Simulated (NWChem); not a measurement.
# One shape, several levels: CH6O2Si (SMILES C[SiH](O)O)

Aim: a comparison of 3 runs (HF/STO-3G, HF/3-21G, B3LYP/6-31G*) of CH6O2Si. 

The results are computed with NWChem 7.3.0.

**1. The system as given**

CH6O2Si has 10 atoms, charge 0, and is taken as a singlet. SMILES: `C[SiH](O)O`. The shape is that of a PBE0-D4/def2-TZVP optimisation. This is one conformer, not always the lowest.

Bond lengths: C1–Si2 1.852 Å, Si2–O3 1.647 Å, Si2–O4 1.646 Å, C1–H5 1.093 Å, C1–H6 1.093 Å, C1–H7 1.092 Å, Si2–H8 1.484 Å, O3–H9 0.958 Å, O4–H10 0.958 Å. Some angles: C1–Si2–O3 105.2°, C1–Si2–O4 112.8°, O3–Si2–O4 112.2°, C1–Si2–H8 113.0°, O3–Si2–H8 110.8°, O4–Si2–H8 103.1°, Si2–C1–H5 111.0°, Si2–C1–H6 110.6°, Si2–C1–H7 110.8°, Si2–O3–H9 117.2°.

**2. Energy and forces at HF/STO-3G (run 1)**

File geom.nw:

```
start geom
title "CH6O2Si"
memory total 2200 mb
geometry units angstrom noautosym nocenter noautoz
  C       -1.293000       0.347800      -0.146400
  Si       0.517500       0.180000       0.206800
  O        0.650400      -1.156000       1.160800
  O        1.425000       0.058500      -1.161600
  H       -1.681100      -0.549800      -0.635600
  H       -1.853400       0.489100       0.780800
  H       -1.484400       1.203800      -0.797400
  H        1.088600       1.369900       0.884700
  H        1.521500      -1.366900       1.499800
  H        1.192100      -0.627600      -1.788900
end
basis spherical bse
  * library STO-3G
end
scf
  thresh 1e-08
  maxiter 80
  print medium
end
task scf gradient
```

Started as:

```console
$ nwchem geom.nw > geom.out
```

Standard output:

```text
[...]
  functions       =    30
[...]
  wavefunction    = RHF
[...]
         Total SCF energy =   -474.227274168978
      One-electron energy =  -1025.201362815161
      Two-electron energy =    367.009703606678
 Nuclear repulsion energy =    183.964385039506
        Time for solution =      1.2s
[...]
                         RHF ENERGY GRADIENTS
    atom               coordinates                        gradient
                 x          y          z           x          y          z
   1 C      -2.443416   0.657247  -0.276656    0.007543  -0.000190   0.000725
   2 Si      0.977933   0.340151   0.390795   -0.013941  -0.027404  -0.015704
   3 O       1.229078  -2.184523   2.193594    0.033758   0.010367   0.003407
   4 O       2.692860   0.110549  -2.195106   -0.022030  -0.024718  -0.008250
   5 H      -3.176818  -1.038971  -1.201110   -0.002384  -0.009072  -0.004028
   6 H      -3.502418   0.924265   1.475498   -0.003817   0.000610   0.008943
   7 H      -2.805109   2.274852  -1.506868    0.000277   0.007559  -0.005601
   8 H       2.057156   2.588736   1.671841    0.013899   0.023626   0.013959
   9 H       2.875218  -2.583066   2.834211   -0.028503  -0.003264  -0.004383
  10 H       2.252742  -1.185992  -3.380531    0.015197   0.022485   0.010933
[...]
```

Wall time 2.1 s (1 thread of AMD EPYC 9R45 (Zen 5), shared host); peak memory 0.097 GiB.

**3. Energy and gradient at HF/3-21G (run 2)**

File ch6o2si.nw:

```
start ch6o2si
title "CH6O2Si"
memory stack 880 mb heap 220 mb global 1100 mb
geometry units angstroms noautosym nocenter noautoz
  C     -1.293000     0.347800    -0.146400
  Si     0.517500     0.180000     0.206800
  O      0.650400    -1.156000     1.160800
  O      1.425000     0.058500    -1.161600
  H     -1.681100    -0.549800    -0.635600
  H     -1.853400     0.489100     0.780800
  H     -1.484400     1.203800    -0.797400
  H      1.088600     1.369900     0.884700
  H      1.521500    -1.366900     1.499800
  H      1.192100    -0.627600    -1.788900
end
basis spherical bse
  C library 3-21G
  Si library 3-21G
  O library 3-21G
  H library 3-21G
end
scf
  singlet
  rhf
  thresh 1e-08
  maxiter 80
  noprint "final vectors analysis"
end
task scf gradient
```

Started as:

```console
$ nwchem ch6o2si.nw > ch6o2si.out
```

Standard output:

```text
[...]
  functions       =    52
[...]
  wavefunction    = RHF
[...]
         Total SCF energy =   -477.536921286638
      One-electron energy =  -1025.890268658564
      Two-electron energy =    364.388962332420
 Nuclear repulsion energy =    183.964385039506
        Time for solution =      1.4s
[...]
                         RHF ENERGY GRADIENTS
    atom               coordinates                        gradient
                 x          y          z           x          y          z
   1 C      -2.443416   0.657247  -0.276656    0.014872  -0.003402   0.004629
   2 Si      0.977933   0.340151   0.390795    0.005049  -0.028929  -0.013686
   3 O       1.229078  -2.184523   2.193594   -0.008841   0.010773  -0.005874
   4 O       2.692860   0.110549  -2.195106   -0.004925   0.007976   0.011737
   5 H      -3.176818  -1.038971  -1.201110   -0.000088  -0.004847  -0.002448
   6 H      -3.502418   0.924265   1.475498   -0.002073   0.000825   0.005082
   7 H      -2.805109   2.274852  -1.506868    0.001241   0.004079  -0.002925
   8 H       2.057156   2.588736   1.671841    0.002946   0.001499   0.000276
   9 H       2.875218  -2.583066   2.834211   -0.002640   0.010110  -0.008103
  10 H       2.252742  -1.185992  -3.380531   -0.005541   0.001916   0.011314
[...]
```

Wall time 2.4 s (1 thread of AMD EPYC 9R45 (Zen 5), shared host); peak memory 0.1 GiB.

**4. Energy and gradient at B3LYP/6-31G(d) (Cartesian functions) (run 3)**

File ch6o2si.nw:

```
start ch6o2si
memory stack 880 mb heap 220 mb global 1100 mb
geometry units bohr noautosym nocenter noautoz
  C  -2.44341588  0.65724675 -0.27665590
  Si  0.97793327  0.34015070  0.39079536
  O   1.22907787 -2.18452340  2.19359409
  O   2.69285973  0.11054898 -2.19510587
  H  -3.17681859 -1.03897142 -1.20110992
  H  -3.50241840  0.92426505  1.47549816
  H  -2.80510946  2.27485231 -1.50686761
  H   2.05715586  2.58873582  1.67184070
  H   2.87521830 -2.58306664  2.83421124
  H   2.25274251 -1.18599212 -3.38053106
end
basis
  C library 6-31G*
  Si library 6-31G*
  O library 6-31G*
  H library 6-31G*
end
dft
  xc b3lyp
  grid xfine
  convergence energy 1e-08
  iterations 100
  mulliken
  print low
end
task dft gradient
```

Started as:

```console
$ nwchem ch6o2si.nw > ch6o2si.out
```

Standard output:

```text
[...]
 d= 0,ls=0.0,diis     1   -481.6603271072 -6.66D+02  1.68D-02  9.26D-01     2.5
[...]
 d= 0,ls=0.0,diis    10   -481.7476359157 -1.45D-10  7.46D-08  5.66D-11    22.3
         Total DFT energy =     -481.747635915657
      One electron energy =    -1029.817825146315
           Coulomb energy =      410.027072252932
    Exchange-Corr. energy =      -45.921254734740
 Nuclear repulsion energy =      183.964371712466
[...]
      Total Density - Mulliken Population Analysis
     ---------------------------------------------
    Atom       Charge   Shell Charges
 -----------   ------   -------------------------------------------------------
    1 C    6     6.68   1.99  0.67  2.15  0.67  1.17  0.02
    2 Si  14    13.17   2.00  1.99  5.96  0.97  1.60  0.10  0.29  0.26
    3 O    8     8.69   1.99  0.90  2.96  0.91  1.90  0.04
    4 O    8     8.69   1.99  0.90  2.95  0.90  1.90  0.04
    5 H    1     0.83   0.52  0.31
    6 H    1     0.82   0.52  0.31
    7 H    1     0.83   0.52  0.31
    8 H    1     1.12   0.52  0.60
    9 H    1     0.58   0.47  0.11
   10 H    1     0.59   0.47  0.11
[...]
                         DFT ENERGY GRADIENTS
    atom               coordinates                        gradient
                 x          y          z           x          y          z
   1 C      -2.443416   0.657247  -0.276656    0.002468  -0.000499   0.000421
   2 Si      0.977933   0.340151   0.390795    0.000617  -0.007669  -0.004584
   3 O       1.229078  -2.184523   2.193594    0.007773   0.008396  -0.004279
   4 O       2.692860   0.110549  -2.195106   -0.009839  -0.006396   0.004940
   5 H      -3.176819  -1.038971  -1.201110    0.001537   0.001341   0.000901
   6 H      -3.502418   0.924265   1.475498    0.001727  -0.000225  -0.001397
   7 H      -2.805109   2.274852  -1.506868    0.001162  -0.001570   0.001272
   8 H       2.057156   2.588736   1.671841   -0.000086  -0.001061   0.000238
   9 H       2.875218  -2.583067   2.834211   -0.008023   0.001407  -0.002921
  10 H       2.252743  -1.185992  -3.380531    0.002662   0.006276   0.005410
[...]
```

Wall time 28 s (1 thread of AMD EPYC 9R45 (Zen 5), shared host); peak memory 0.15 GiB.

**5. The series**

| run | level | Cartesian functions | iteration cap | energy (Eh) | dipole moment (D) | largest force (eV/Å) | wall time |
| --- | --- | --- | --- | --- | --- | --- | --- |
| 1 | HF/STO-3G | no | 80 | -474.227274 | 0.30 | 1.824 | 2.1 s |
| 2 | HF/3-21G | no | 80 | -477.536921 | 0.96 | 1.666 | 2.4 s |
| 3 | B3LYP/6-31G* (Cartesian functions) | yes | 100 | -481.747636 | – | 0.655 | 28 s |

**6. Results**

| quantity | value |
| --- | --- |
| run 3: total energy | -481.74764 Eh |
| run 3: largest force on an atom | 0.655 eV/Å |

What this shows: In run 1 the basis is minimal, so the values are rough. All runs together took 32 s, the longest 28 s.
